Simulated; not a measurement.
# interstitial B in Si: molecular dynamics

The plan is to see whether the interstitial stays in its void or moves on. The start is relaxed first. Runs: 180 steps of 1 fs under a Nosé-Hoover thermostat at 600 K; 60 steps of 1 fs under a Nosé-Hoover thermostat at 840 K. The host cell (diamond) has 16 atoms; the extra atom is the last.

All numbers below are computed with an electronic-structure code (DFT PBE+D3(BJ), plane waves, PAW, scalar-relativistic, collinear spin).

### 1 The system as given

The cell holds 17 atoms (BSi16): a = 7.679 Å, b = 7.679 Å, c = 7.679 Å, α = 60.00°, β = 60.00°, γ = 60.00°.

The coordinates stand in the first input below.

### 2 Relaxing the start

input.yaml

```yaml
crystal:
  lattice:
    - [0.0, 5.43, 5.43]
    - [5.43, 0.0, 5.43]
    - [5.43, 5.43, 0.0]
  atoms:
    - { symbol: Si, position: [0.0, 0.0, 0.0] }
    - { symbol: Si, position: [0.125, 0.125, 0.125] }
    - { symbol: Si, position: [0.0, 0.0, 0.5] }
    - { symbol: Si, position: [0.125, 0.125, 0.625] }
    - { symbol: Si, position: [0.0, 0.5, 0.0] }
    - { symbol: Si, position: [0.125, 0.625, 0.125] }
    - { symbol: Si, position: [0.0, 0.5, 0.5] }
    - { symbol: Si, position: [0.125, 0.625, 0.625] }
    - { symbol: Si, position: [0.5, 0.0, 0.0] }
    - { symbol: Si, position: [0.625, 0.125, 0.125] }
    - { symbol: Si, position: [0.5, 0.0, 0.5] }
    - { symbol: Si, position: [0.625, 0.125, 0.625] }
    - { symbol: Si, position: [0.5, 0.5, 0.0] }
    - { symbol: Si, position: [0.625, 0.625, 0.125] }
    - { symbol: Si, position: [0.5, 0.5, 0.5] }
    - { symbol: Si, position: [0.625, 0.625, 0.625] }
    - { symbol: B, position: [0.2382467, 0.7517707, 0.7670561], spin: 1.0 }
magnetization:
  spin_polarized: true
basis:
  ecutwfc: 420.0
kpoints:
  mp_grid: { grid: [2, 2, 2] }
hamiltonian:
  xc: pbe
  dispersion: d3bj
  pseudopotentials: { kind: paw, paw: { folder: soft_1 } }
scf:
  occupations: { method: fermi_dirac, width: 0.02 }
  lower_state_search: "off"
relax:
  f_tol: 0.08
  max_steps: 25
  adjacent_minimum: "off"
```

Launch:

```bash
$ dft run input.yaml --threads 1 --pin off --max-ram 3072MiB --backend cpu --events-out ev --progress --plain --runs-dir out
```

Output, cut to the lines that bear on the results:

```text
Warning: RAYON_NUM_THREADS=1 ignored (pool sized by the plan → 1); use --threads N
[...]
Pseudopotentials: kind: paw
Pseudopotential: Si, paw, valence charge 4, recommended cutoff 420 eV (normal), <dir>
Pseudopotential: B, paw, valence charge 3, recommended cutoff 420 eV (normal), <dir>
Functional definition: PBE
[...]
Crystal: 17 atoms, lattice volume = 320.206 Å³
Basis set: ecut = 420 eV, 6231 PW (Γ), exchange–correlation on 108×108×108 points (8 copies of the dense FFT grid, shifted against one another)
Bands: 51, of which v1, the nominal top of the filled ones, is band 34 counted from 1 (33 counted from 0)
Symmetry: 1 space group operations
Space group: P1 (ITA 1), of the structure as read, at distance tolerance 6.8e-5 Å
Magnetic group: BNS 1.1 (UNI 1), of the structure as read, at distance tolerance 6.8e-5 Å
k-points: 8
[...]
WARN: the starting moments were not kept: the SCF closed with an absolute magnetisation of 1.2e-2 μB, where they sum to 1 μB in size (1 site). That is at most 0.1 of that sum. Measured as dr2_m measures the in/out step, that magnetisation stands 7.1e-6 eV from none, at or under the [...]
relax step   1: F+E_penalty+E_count = -10329.26767154 eV  Δ(F+E_penalty+E_count) = +0.000e0 eV  max|allowed force component| = 4.147e-1 eV/Å  Δτ_max = 0.0000 Å  (16 SCF iters, dr2 threshold 1.00e-4 eV, accepted)
[...]
Starting moments: Σ|m| = 1 μB on 1 of 17 sites; this step starts from the density that it was given
[...]
spin=Collinear: Resta preconditioning applied to the charge; magnetization (m = ρ↑ − ρ↓) channel mixes plain (no charge-response kernel on spin).
[...]
SCF iter   5: F=-10329.331089 eV  HF=-10329.331088 eV  |F-HF|=1.07e-6  |Δ(HF+E_count)|=   4.39e-6  Δρ=9.17e-6 (↑9.16e-6 ↓9.17e-6)  dr2=1.45e-6  dr2_m=2.09e-8  M=0.000 μB ∫|m|=0.001 μB  β_m=0.89  ethr=1.60e-8  ⟨swp⟩=4.0  Hψ=2266  notcnv=0
```

### 3 The output, continued: start relaxed

The log, continued:

```text
SCF iter   6: F=-10329.331090 eV  HF=-10329.331090 eV  |F-HF|=7.33e-8  |Δ(HF+E_count)|=   1.23e-6  Δρ=2.87e-6 (↑2.71e-6 ↓2.87e-6)  dr2=1.55e-7  dr2_m=2.52e-9  M=0.000 μB ∫|m|=0.000 μB  ethr=2.16e-9  ⟨swp⟩=1.0  Hψ=2075  notcnv=0
the starting moments were not kept: the SCF closed with an absolute magnetisation of 3.0e-4 μB, where they sum to 1 μB in size (1 site). That is at most 0.1 of that sum. Measured as dr2_m measures the in/out step, that magnetisation stands 3.8e-9 eV from none, at or under the dr2_threshold of 1.1e-5 eV: it is no larger than a step whose dr2_m would equal this threshold.
SCF 2 converged in 6 iterations: F = -10329.331090 eV  dr2 = 1.55e-7
relax step   2: F+E_penalty+E_count = -10329.33108968 eV  Δ(F+E_penalty+E_count) = -6.342e-2 eV  max|allowed force component| = 1.650e-1 eV/Å  Δτ_max = 0.0361 Å  (6 SCF iters, dr2 threshold 1.08e-5 eV, accepted)
SCF iter   1: F=—  HF=-10329.353020 eV  |F-HF|=—  |Δ(HF+E_count)|=         —  Δρ=9.99e-4 (↑9.99e-4 ↓9.96e-4)  dr2=2.24e-2  dr2_m=4.42e-6  M=-0.000 μB ∫|m|=0.003 μB  β_m=0.30  ethr=5.68e-4  ⟨swp⟩=4.1  Hψ=2042  notcnv=0  defer=162
preconditioner: auto → Resta (q_TF=auto, 2.102 Å⁻¹)  ε∞=5.6  [insulator: Δε(μ)=0.235 eV  Ē_g=7.960 eV  σ=0.020 eV  W_gap=0.99  n_scr=58 (ndim 8)  ℏωp=17.0 eV  f_vac=0.000  D(μ)=0.08/eV (n_scr^D=0)  ε∞_Penn≈5.6]
spin=Collinear: Resta preconditioning applied to the charge; magnetization (m = ρ↑ − ρ↓) channel mixes plain (no charge-response kernel on spin).
SCF iter   2: F=—  HF=-10329.349895 eV  |F-HF|=—  |Δ(HF+E_count)|=   3.13e-3  Δρ=6.62e-4 (↑6.62e-4 ↓6.61e-4)  dr2=7.26e-3  dr2_m=2.66e-6  M=-0.000 μB ∫|m|=0.002 μB  β_m=0.51  ethr=3.34e-5  ⟨swp⟩=1.9  Hψ=995  notcnv=0  defer=162
SCF iter   3: F=—  HF=-10329.348656 eV  |F-HF|=—  |Δ(HF+E_count)|=   1.24e-3  Δρ=1.89e-4 (↑1.89e-4 ↓1.89e-4)  dr2=3.62e-4  dr2_m=4.61e-7  M=-0.000 μB ∫|m|=0.001 μB  β_m=0.67  ethr=1.08e-5  ⟨swp⟩=2.0  Hψ=920  notcnv=0  defer=162
SCF iter   4: F=—  HF=-10329.348650 eV  |F-HF|=—  |Δ(HF+E_count)|=   5.96e-6  Δρ=3.64e-5 (↑3.64e-5 ↓3.63e-5)  dr2=2.10e-5  dr2_m=5.22e-8  M=-0.000 μB ∫|m|=0.000 μB  β_m=0.77  ethr=5.41e-7  ⟨swp⟩=2.8  Hψ=1183  notcnv=0  defer=162
SCF iter   5: F=—  HF=-10329.348627 eV  |F-HF|=—  |Δ(HF+E_count)|=   2.29e-5  Δρ=7.41e-6 (↑7.41e-6 ↓7.36e-6)  dr2=1.05e-6  dr2_m=4.34e-9  M=-0.000 μB ∫|m|=0.000 μB  β_m=0.89  ethr=3.13e-8  ⟨swp⟩=2.7  Hψ=1199  notcnv=0  defer=162
iter 6 did not close the SCF: its close was put off for a magnetic moment that had not settled (scf_convergence_deferred on its scf_iter line)
SCF iter   6: F=-10329.348628 eV  HF=-10329.348628 eV  |F-HF|=6.88e-8  |Δ(HF+E_count)|=   7.57e-7  Δρ=2.16e-6 (↑2.16e-6 ↓2.15e-6)  dr2=8.26e-8  dr2_m=2.23e-10  M=-0.000 μB ∫|m|=0.000 μB  β_m=0.94  ethr=1.49e-10  ⟨swp⟩=4.4  Hψ=2495  notcnv=0
SCF iter   7: F=-10329.348628 eV  HF=-10329.348628 eV  |F-HF|=1.14e-9  |Δ(HF+E_count)|=   8.52e-8  Δρ=3.62e-7 (↑3.59e-7 ↓3.62e-7)  dr2=3.14e-9  dr2_m=8.62e-13  M=-0.000 μB ∫|m|=0.000 μB  ethr=1.23e-10  ⟨swp⟩=1.9  Hψ=2191  notcnv=0
the starting moments were not kept: the SCF closed with an absolute magnetisation of 3.2e-6 μB, where they sum to 1 μB in size (1 site). That is at most 0.1 of that sum. Measured as dr2_m measures the in/out step, that magnetisation stands 2.1e-13 eV from none, at or under the dr2_threshold of 1.0e-7 eV: it is no larger than a step whose dr2_m would equal this threshold.
SCF 3 converged in 7 iterations: F = -10329.348628 eV  dr2 = 3.14e-9
relax step   3: F+E_penalty+E_count = -10329.34862798 eV  Δ(F+E_penalty+E_count) = -1.754e-2 eV  max|allowed force component| = 8.026e-2 eV/Å  Δτ_max = 0.0395 Å  (7 SCF iters, accepted)
SCF iter   1: F=—  HF=-10329.350723 eV  |F-HF|=—  |Δ(HF+E_count)|=         —  Δρ=2.20e-4 (↑2.19e-4 ↓2.20e-4)  dr2=9.17e-4  dr2_m=1.10e-6  M=-0.000 μB ∫|m|=0.001 μB  β_m=0.30  ethr=1.77e-5  ⟨swp⟩=3.1  Hψ=2115  notcnv=0  defer=162
preconditioner: auto → Resta (q_TF=auto, 2.102 Å⁻¹)  ε∞=5.6  [insulator: Δε(μ)=0.164 eV  Ē_g=7.959 eV  σ=0.020 eV  W_gap=0.97  n_scr=58 (ndim 8)  ℏωp=17.0 eV  f_vac=0.000  D(μ)=0.44/eV (n_scr^D=0)  ε∞_Penn≈5.6]
spin=Collinear: Resta preconditioning applied to the charge; magnetization (m = ρ↑ − ρ↓) channel mixes plain (no charge-response kernel on spin).
SCF iter   2: F=—  HF=-10329.350598 eV  |F-HF|=—  |Δ(HF+E_count)|=   1.25e-4  Δρ=1.51e-4 (↑1.51e-4 ↓1.51e-4)  dr2=3.62e-4  dr2_m=6.55e-7  M=-0.000 μB ∫|m|=0.001 μB  β_m=0.57  ethr=1.37e-6  ⟨swp⟩=1.0  Hψ=944  notcnv=0  defer=162
SCF iter   3: F=—  HF=-10329.350532 eV  |F-HF|=—  |Δ(HF+E_count)|=   6.59e-5  Δρ=2.96e-5 (↑2.93e-5 ↓2.96e-5)  dr2=1.05e-5  dr2_m=7.07e-8  M=-0.000 μB ∫|m|=0.000 μB  β_m=0.71  ethr=5.40e-7  ⟨swp⟩=2.0  Hψ=966  notcnv=0  defer=162
SCF iter   4: F=—  HF=-10329.350504 eV  |F-HF|=—  |Δ(HF+E_count)|=   2.82e-5  Δρ=8.39e-6 (↑8.27e-6 ↓8.39e-6)  dr2=1.44e-6  dr2_m=9.95e-9  M=-0.000 μB ∫|m|=0.000 μB  β_m=0.75  ethr=1.57e-8  ⟨swp⟩=2.0  Hψ=1042  notcnv=0  defer=162
iter 5 did not close the SCF: its close was put off for a magnetic moment that had not settled (scf_convergence_deferred on its scf_iter line)
SCF iter   5: F=-10329.350504 eV  HF=-10329.350504 eV  |F-HF|=3.93e-8  |Δ(HF+E_count)|=   1.19e-7  Δρ=2.01e-6 (↑1.95e-6 ↓2.01e-6)  dr2=6.31e-8  dr2_m=1.12e-9  M=-0.000 μB ∫|m|=0.000 μB  β_m=0.86  ethr=1.49e-10  ⟨swp⟩=3.1  Hψ=2922  notcnv=0
iter 6 did not close the SCF: its close was put off for a magnetic moment that had not settled (scf_convergence_deferred on its scf_iter line)
SCF iter   6: F=-10329.350504 eV  HF=-10329.350504 eV  |F-HF|=4.88e-9  |Δ(HF+E_count)|=   4.70e-8  Δρ=5.90e-7 (↑5.84e-7 ↓5.90e-7)  dr2=5.95e-9  dr2_m=9.02e-11  M=-0.000 μB ∫|m|=0.000 μB  β_m=0.93  ethr=9.41e-11  ⟨swp⟩=2.0  Hψ=2336  notcnv=0
SCF iter   7: F=-10329.350504 eV  HF=-10329.350504 eV  |F-HF|=1.51e-10  |Δ(HF+E_count)|=   6.30e-9  Δρ=1.04e-7 (↑1.03e-7 ↓1.04e-7)  dr2=1.79e-10  dr2_m=7.44e-13  M=-0.000 μB ∫|m|=0.000 μB  ethr=8.88e-12  ⟨swp⟩=1.0  Hψ=2070  notcnv=0
the starting moments were not kept: the SCF closed with an absolute magnetisation of 3.0e-6 μB, where they sum to 1 μB in size (1 site). That is at most 0.1 of that sum. Measured as dr2_m measures the in/out step, that magnetisation stands 3.5e-13 eV from none, at or under the dr2_threshold of 1.0e-7 eV: it is no larger than a step whose dr2_m would equal this threshold.
SCF 4 converged in 7 iterations: F = -10329.350504 eV  dr2 = 1.79e-10
relax step   4: F+E_penalty+E_count = -10329.35050407 eV  Δ(F+E_penalty+E_count) = -1.876e-3 eV  max|allowed force component| = 2.027e-2 eV/Å  Δτ_max = 0.0074 Å  (7 SCF iters, accepted)
SCF converged after 7 iterations
Magnetization: -0.0000 μB (33.5000 up, 33.5000 down)
Absolute magnetization: 0.0000 μB (∫|ρ↑−ρ↓|, with the PAW one-centre terms)
Spin contamination: 0.0000 ħ² per cell (⟨S²⟩ above its minimum at these occupations)
Per-site moments (μB) at R_I (Å): [(-4.932055951525361e-10, 0.9641858080376124), (1.7172100837330948e-8, 0.9625162078594578), (-2.869680443628364e-9, 0.961920796025631), (-4.197342030608383e-9, 0.9403576954096704), (-4.832264487026003e-9, 0.9632892376284885), (4.579508779363014e-9, 0.9194855528872491), (1.9267807016158076e-8, 0.9897995952194948), (1.3890081116694287e-9, 0.959828004530564), (9.854630998590747e-10, 0.9718981172610557), (1.5823287544461676e-9, 0.9622202162177323), (-1.1396608135367115e-8, 0.9616715742194099), (2.3320658430855093e-9, 0.961401599540227), (-1.3367609719108884e-8, 0.9629478447977737), (-1.3050475752939753e-8, 0.9617272320381156), (-1.0483016590800065e-8, 0.961401599540227), (1.5636938419286146e-8, 0.9667671920764326), (-8.478010520508001e-8, 0.9194855528872491)]
Free energy (F): -10329.350504 eV
Harris-Foulkes:  -10329.350504 eV  (|F-HF|=1.51e-10)
Internal energy: -10329.349629 eV  (E = F + TS)
E sigma→0 (E₀):  -10329.350067 eV
Entropy (-TS):   -0.000875 eV (-0.051 meV/atom)
Fermi energy:    6.818660 eV
--- Per-component energies (eV) ---
  E_band       = 96.818304
  E_kinetic    = 698.851440
  E_local      = -425.543228  (includes V_loc(G=0)·N_el)
  E_nonlocal   = 375.611208
  E_hartree    = 139.102978
  E_xc         = -935.707945
  E_vxc        = -802.160093  (∫ρ·V_xc dr)
  E_paw        = -8263.396180  (= ΣΔE_a)
  E_vpaw       = -28.147578  (= ΣTr[D̂ρ^β])
  E_aug_tail   = 0.000606  (compensation charges beyond the density's cutoff)
  E_ewald      = -1912.927456
  E_disp       = -5.341052  (pairwise vdW)
  E_smearing   = -0.000875  (= −TS)
  E_closure    = 0.000000  (closes the sum)
  Σ components = -10329.350504   (vs F -10329.350504, Δ=0.00e0)
--- Forces (eV/Å), atoms counted from 1 ---
  atom   1  Si    -0.00132747     0.00254128    -0.00418570
  atom   2  Si     0.00407817    -0.01702401    -0.00363033
  atom   3  Si    -0.01490036     0.00490874     0.00219487
  atom   4  Si     0.00975759     0.00086211     0.00362498
  atom   5  Si    -0.00370175    -0.00136318     0.00581407
  atom   6  Si     0.01058077     0.01659332    -0.01238614
  atom   7  Si     0.00935546    -0.01309274     0.00306548
  atom   8  Si    -0.00121407     0.00884437    -0.00306218
  atom   9  Si     0.01278135     0.01153173    -0.00878971
  atom  10  Si     0.00940198     0.00475120     0.01585328
  atom  11  Si    -0.02026625     0.00236687    -0.00886313
  atom  12  Si    -0.00153055    -0.01729341     0.01088028
  atom  13  Si    -0.00932370    -0.00881938     0.00571427
  atom  14  Si    -0.01162845     0.00971986    -0.01393282
  atom  15  Si     0.01535864    -0.00220738     0.01193052
  atom  16  Si     0.00496562     0.00038058    -0.01076677
  atom  17  B     -0.01238767    -0.00269963     0.00653946
  max |Σ_I F_I| component: 7.15e-7 eV/Å
--- Relaxed structure (4 steps of the walk, 4 accepted, 0 SCFs on fresh bases) ---
  F+E_penalty+E_count = -10329.35050407 eV   max|allowed force component| = 2.027e-2 eV/Å
  atoms:
    - { symbol: Si, position: [-0.0012998607128503795, 0.0012581975184596153, 0.0016884193643808513] }
    - { symbol: Si, position: [0.1263994328161531, 0.1244657454112316, 0.12360466081129948] }
    - { symbol: Si, position: [-0.0017646144792756871, 0.0030959092651638284, 0.4957255339793837] }
    - { symbol: Si, position: [0.12847118005638672, 0.11681319969512763, 0.6262081553837827] }
    - { symbol: Si, position: [-0.0017502791910875004, 0.49702402443669264, 0.0026248614161087647] }
    - { symbol: Si, position: [0.12668361143136503, 0.6247465804574286, 0.12245747690745296] }
    - { symbol: Si, position: [-0.004303460302555406, 0.5003580433882757, 0.5070109661389085] }
    - { symbol: Si, position: [0.12865256598151886, 0.629219822273963, 0.6282448666821177] }
    - { symbol: Si, position: [0.502561825999891, -0.0006676656075319531, -0.003228364590402516] }
    - { symbol: Si, position: [0.6259182024899868, 0.12460033577939517, 0.12421837710225808] }
    - { symbol: Si, position: [0.5028671629527394, 0.002792267089291367, 0.49623545583097206] }
    - { symbol: Si, position: [0.6263208499639534, 0.12639128293613688, 0.6210024622923214] }
    - { symbol: Si, position: [0.5024828444635469, 0.49699427683256436, 0.002740415027969012] }
    - { symbol: Si, position: [0.6258112714269438, 0.6234015306739406, 0.12531062779732893] }
    - { symbol: Si, position: [0.5024812905635059, 0.49810763328425334, 0.49715014931662793] }
    - { symbol: Si, position: [0.6130515946827503, 0.6292884352955924, 0.6288977151568927] }
    - { symbol: B, position: [0.2356630818570289, 0.7538810812700161, 0.7671643213825984] }
```

It took 74 s on 1 thread of Arm Neoverse V1, shared host; peak memory 0.66 GiB.

Step by step:

```csv
step,energy from step 1 (eV/cell),largest force component (eV/Å)
1,0.0000,0.4147
2,-0.0634,0.1650
3,-0.0810,0.0803
4,-0.0828,0.0203
```

Step 1 is the start.

Largest move: Si16, 0.07 Å.

### 4 Run 1

180 steps of 1 fs under a Nosé-Hoover thermostat at 600 K, from the relaxed start.

input.yaml

```yaml
crystal:
  lattice:
    - [0.0, 5.43, 5.43]
    - [5.43, 0.0, 5.43]
    - [5.43, 5.43, 0.0]
  atoms:
    - { symbol: Si, position: [-0.00129986, 0.0012582, 0.00168842] }
    - { symbol: Si, position: [0.12639943, 0.12446575, 0.12360466] }
    - { symbol: Si, position: [-0.00176461, 0.00309591, 0.49572553] }
    - { symbol: Si, position: [0.12847118, 0.1168132, 0.62620816] }
    - { symbol: Si, position: [-0.00175028, 0.49702402, 0.00262486] }
    - { symbol: Si, position: [0.12668361, 0.62474658, 0.12245748] }
    - { symbol: Si, position: [-0.00430346, 0.50035804, 0.50701097] }
    - { symbol: Si, position: [0.12865257, 0.62921982, 0.62824487] }
    - { symbol: Si, position: [0.50256183, -0.00066767, -0.00322836] }
    - { symbol: Si, position: [0.6259182, 0.12460034, 0.12421838] }
    - { symbol: Si, position: [0.50286716, 0.00279227, 0.49623546] }
    - { symbol: Si, position: [0.62632085, 0.12639128, 0.62100246] }
    - { symbol: Si, position: [0.50248284, 0.49699428, 0.00274042] }
    - { symbol: Si, position: [0.62581127, 0.62340153, 0.12531063] }
    - { symbol: Si, position: [0.50248129, 0.49810763, 0.49715015] }
    - { symbol: Si, position: [0.61305159, 0.62928844, 0.62889772] }
    - { symbol: B, position: [0.23566308, 0.75388108, 0.76716432] }
magnetization:
  spin_polarized: true
basis:
  ecutwfc: 420.0
kpoints:
  mp_grid: { grid: [2, 2, 2] }
hamiltonian:
  xc: pbe
  dispersion: d3bj
  pseudopotentials: { kind: paw, paw: { folder: soft_1 } }
scf:
  occupations: { method: fermi_dirac, width: 0.02 }
  lower_state_search: "off"
md:
  timestep: 1
  n_steps: 180
  ensemble: nvt_nose_hoover
  temperature: 600.0
  initial_velocities: maxwell_boltzmann
  seed: 888972
  nose_hoover: { tau: 200.0, chain_length: 3 }
```

Launch:

```bash
$ dft run input.yaml --threads 1 --pin off --max-ram 3072MiB --backend cpu --events-out ev --progress --plain --runs-dir out
```

Output, cut to the lines that bear on the results:

```text
Warning: md: disabling space-group detection — thermal motion breaks the input geometry's symmetry, so no spatial operation reduces the k-mesh or symmetrises the density; time reversal is kept, so that k and −k are solved as one point where they differ and the mesh holds both, and exact [...]
Warning: RAYON_NUM_THREADS=1 ignored (pool sized by the plan → 1); use --threads N
[...]
[... 4 set-up lines as earlier in the session ...]
[...]
md step     6: t =     6.00 fs  T =   502.1 K  F+E_penalty+E_count = -10329.14763126 eV  E_kin = 1.038412 eV  conserved = -10328.10924819 eV  (6 SCF iters)
[...]
md step     9: t =     9.00 fs  T =   402.6 K  F+E_penalty+E_count = -10328.94150991 eV  E_kin = 0.832734 eV  conserved = -10328.10889697 eV  (6 SCF iters)
md step    10: t =    10.00 fs  T =   367.3 K  F+E_penalty+E_count = -10328.86834167 eV  E_kin = 0.759736 eV  conserved = -10328.10877534 eV  (6 SCF iters)
md step    11: t =    11.00 fs  T =   332.5 K  F+E_penalty+E_count = -10328.79614535 eV  E_kin = 0.687718 eV  conserved = -10328.10865696 eV  (6 SCF iters)
```

### 5 The log goes on: dynamics from the start

The log, continued, cut to the lines that bear on the results:

```text
md step    12: t =    12.00 fs  T =   299.1 K  F+E_penalty+E_count = -10328.72678606 eV  E_kin = 0.618538 eV  conserved = -10328.10854541 eV  (6 SCF iters)
[...]
md step    27: t =    27.00 fs  T =   270.8 K  F+E_penalty+E_count = -10328.66616044 eV  E_kin = 0.559981 eV  conserved = -10328.10875716 eV  (6 SCF iters)
[...]
  atom   4  Si    -0.93017280     1.35142925     0.53266982
  atom   5  Si     0.14438214    -1.89180077     0.32248705
  atom   6  Si     0.26998277    -0.38448262     0.20558431
  atom   7  Si     1.47876250     0.24299899    -0.00499127
  atom   8  Si     0.20118027     0.92251712    -0.04978591
[...]
--- MD trajectory: 180 steps, t = 0.0 → 180.0 fs ---
  final state: T = 324.7 K   F+E_penalty+E_count = -10328.51571595 eV   E_kin = 0.671484 eV
  conserved energy: peak-to-peak 1.433e-3 eV (8.427e-5 eV/atom) over 180.0 fs
```

Run time: 19 min. Hardware: 1 thread of Arm Neoverse V1, shared host; peak memory 0.63 GiB.

(Continued in part 2 of 3.)
